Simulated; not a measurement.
This was printed by a script on the Python package of the program (0.2.0), for a ladder of methods at one geometry of CH7BClPSi, SMILES BC[SiH](P)Cl. What did the script look like? Settings (for the species named): LDA, def2-SVP basis, multiplicity 1. The script varies functional: lda, hf, cam_b3lyp, hse06, lc_wpbe.

```yaml
atoms:
  - { symbol: B, position_ang: [-1.1174, -1.3456, -0.0870] }
  - { symbol: C, position_ang: [-0.9695, 0.1381, 0.4565] }
  - { symbol: Si, position_ang: [0.3320, 1.0579, -0.5220] }
  - { symbol: P, position_ang: [2.3310, 0.1960, -0.1402] }
  - { symbol: Cl, position_ang: [0.3312, 3.0683, 0.0610] }
  - { symbol: H, position_ang: [-0.8994, -2.2618, 0.6260] }
  - { symbol: H, position_ang: [-1.4459, -1.5388, -1.2055] }
  - { symbol: H, position_ang: [-1.9420, 0.6618, 0.3539] }
  - { symbol: H, position_ang: [-0.6767, 0.1172, 1.5265] }
  - { symbol: H, position_ang: [0.0244, 0.9725, -1.9576] }
  - { symbol: H, position_ang: [2.1204, 0.1033, 1.2941] }
  - { symbol: H, position_ang: [1.9118, -1.1689, -0.4056] }
```

```console
$ python ch7bclpsi_methods.py
functional    E (Ha)        dipole (D)   HOMO (eV)  LUMO (eV)
lda          -1153.231515     1.529      -6.528     -3.087
hf           -1155.451577     1.998     -10.224      1.859
cam_b3lyp    -1157.827121     1.661      -8.847     -0.646
hse06        -1157.339434     1.748      -7.228     -2.218
lc_wpbe      -1157.486673     1.952     -10.266      0.476
```

The script that was run (others could print the same):

`ch7bclpsi_methods.py`:
```python
"""One geometry of CH7BClPSi, method by method."""

from pathlib import Path
import warnings

import dft as az
import numpy as np


def main() -> None:
    warnings.simplefilter("ignore", az.DeckWarning)

    system = (
        az.Crystal.molecule()
        .atom("B", (-1.1174, -1.3456, -0.087))
        .atom("C", (-0.9695, 0.1381, 0.4565))
        .atom("Si", (0.332, 1.0579, -0.522))
        .atom("P", (2.331, 0.196, -0.1402))
        .atom("Cl", (0.3312, 3.0683, 0.061))
        .atom("H", (-0.8994, -2.2618, 0.626))
        .atom("H", (-1.4459, -1.5388, -1.2055))
        .atom("H", (-1.942, 0.6618, 0.3539))
        .atom("H", (-0.6767, 0.1172, 1.5265))
        .atom("H", (0.0244, 0.9725, -1.9576))
        .atom("H", (2.1204, 0.1033, 1.2941))
        .atom("H", (1.9118, -1.1689, -0.4056))
    )

    calculation = system.calculation().basis(gaussian="def2-SVP")

    print("functional    E (Ha)        dipole (D)   HOMO (eV)  LUMO (eV)")
    for name in ["lda", "hf", "cam_b3lyp", "hse06", "lc_wpbe"]:
        summary = calculation.functional(name).forces().orbitals().run(threads=1, pin="off", runs_dir="runs").report
        lines = Path(summary["orbitals_path"]).read_text().splitlines()
        field_of = lambda key: [line.split("=")[1].strip() for line in lines if line.startswith(key)]
        orbitals = [(27.211386 * float(e), s, float(n)) for e, s, n in zip(field_of("Ene="), field_of("Spin="), field_of("Occup="))]
        homo = max(e for e, _, n in orbitals if n > 0.5)
        lumo = min(e for e, _, n in orbitals if n < 0.5)
        dipole = 4.803205 * np.linalg.norm(summary["charge_distribution"]["dipole_moment_e_ang"])
        print(f"{name:10s} {summary['free_energy_ev'] / 27.211386246:14.6f} {dipole:9.3f} {homo:11.3f} {lumo:10.3f}")


if __name__ == "__main__":
    main()
```

Total energies depend on the basis set; only differences at equal settings carry meaning. The geometry is a force-field or estimated start, not a minimum of this method, and the basis set is short of its limit. A lower total doesn't mark the better method: functionals have no common bound, and MP2 and coupled cluster aren't variational. Levels such as HOMO and LUMO are orbital energies: with these approximate functionals they aren't the ionisation energy and electron affinity, and their gap isn't the fundamental gap. hse06 follows the composition of plane-wave codes, whose totals differ by tens of mHa, up to about 0.1 Ha, from the form usual in Gaussian-basis programs (wpbeh). It ran for 45 s on 1 thread of Arm Neoverse N1, on a shared host, peak memory 0.39 GiB.
